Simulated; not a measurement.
**CaZnF4: a trial structure relaxed**

Where does CaZnF4 go from the start given, RbAlF4 type (P4/mmm, No. 123)?

Method: DFT PBEsol, scalar-relativistic, plane waves, PAW.

1 further run of the same task is left out (set aside as unsound or not needed). Runs told in other sessions of the task aren't counted.

### Step 1. The system as given

The structure is tetragonal, space group P4/mmm (No. 123). Conventional cell: a = 3.517 Å, b = 3.517 Å, c = 6.062 Å, α = 90.00°, β = 90.00°, γ = 90.00°. Ca (site symmetry 4/mmm) has 6 F at 1.68 to 1.76 Å in its first shell of neighbours. Around Zn (site symmetry 4/mmm) lie 8 F at 2.83 Å. Around F (site symmetry mmm) lie 2 Ca at 1.76 Å. Around F (site symmetry 4mm) lie 1 Ca at 1.68 Å.

Coordinates:

```cif
data_structure
_symmetry_space_group_name_H-M 'P4/mmm'
_symmetry_Int_Tables_number 123
_cell_length_a 3.5167
_cell_length_b 3.5167
_cell_length_c 6.0615
_cell_angle_alpha 90.000
_cell_angle_beta 90.000
_cell_angle_gamma 90.000
_cell_volume 74.96
loop_
_atom_site_label
_atom_site_type_symbol
_atom_site_symmetry_multiplicity
_atom_site_Wyckoff_symbol
_atom_site_fract_x
_atom_site_fract_y
_atom_site_fract_z
_atom_site_occupancy
Ca1 Ca 1 a 0.00000 0.00000 0.00000 1
Zn1 Zn 1 d 0.50000 0.50000 0.50000 1
F1 F 2 f 0.50000 0.00000 0.00000 1
F2 F 2 g 0.00000 0.00000 0.27700 1
```

This is candidate A: RbAlF4 type (P4/mmm, No. 123).

### Step 2. A first look at the start (candidate A)

input.yaml reads:

```yaml
crystal:
  lattice:
    - [3.5167069909, 0.0, 0.0]
    - [0.0, 3.5167069909, 0.0]
    - [0.0, 0.0, 6.0615278946]
  atoms:
    - { symbol: Ca, position: [0.0, 0.0, 0.0] }
    - { symbol: Zn, position: [0.5, 0.5, 0.5] }
    - { symbol: F, position: [0.5, 0.0, 0.0] }
    - { symbol: F, position: [0.0, 0.5, 0.0] }
    - { symbol: F, position: [0.0, 0.0, 0.277] }
    - { symbol: F, position: [0.0, 0.0, 0.723] }
basis:
  ecutwfc: 420
kpoints:
  mp_grid: { grid: [6, 6, 4] }
hamiltonian:
  xc: pbesol
scf:
  occupations: { method: gaussian, width: 0.1 }
  lower_state_search: "off"
output:
  forces: true
  stress: true
  eigenvalues: true
```

The run is started by

```
> dft run input.yaml --threads 1 --pin off --max-ram 2560MiB --backend cpu --events-out ev --progress --plain --runs-dir out
```

The program printed, cut to the lines that bear on the results:

```text
[...]
SCF converged after 11 iterations
Free energy (F): -8266.972174 eV
[...]
E sigma→0 (E₀):  -8266.959299 eV
Entropy (-TS):   -0.025748 eV (-4.291 meV/atom)
Fermi energy:    5.144105 eV
[...]
--- Forces (eV/Å), atoms counted from 1 ---
  atom   1  Ca    -0.00000000     0.00000000     0.00000000
  atom   2  Zn     0.00000000     0.00000000     0.00000000
  atom   3  F     -0.00000000     0.00000000     0.00000000
  atom   4  F      0.00000000    -0.00000000     0.00000000
  atom   5  F      0.00000000     0.00000000    14.36520676
  atom   6  F      0.00000000     0.00000000   -14.36520676
[...]
--- Stress (GPa, compression-positive) ---
       58.042970       0.000000       0.000000
        0.000000      58.042970       0.000000
        0.000000       0.000000      99.059979
  P = ⅓ Tr σ = 71.7153 GPa (717.153 kbar)
--- Band table (eV; the first three rows and the last of 30) ---
[...]
```

It took 3.5 s on 1 thread of Intel Xeon Platinum 8375C at 2.90GHz (Ice Lake), shared host; peak memory 0.42 GiB.

From the probe: pressure 71.7 GPa, largest force 14.37 eV/Å, gap on this mesh none (metal). With stress or forces this large, a rough relaxation on a coarse mesh goes ahead of the careful one.

(Continued in part 2 of 3.)
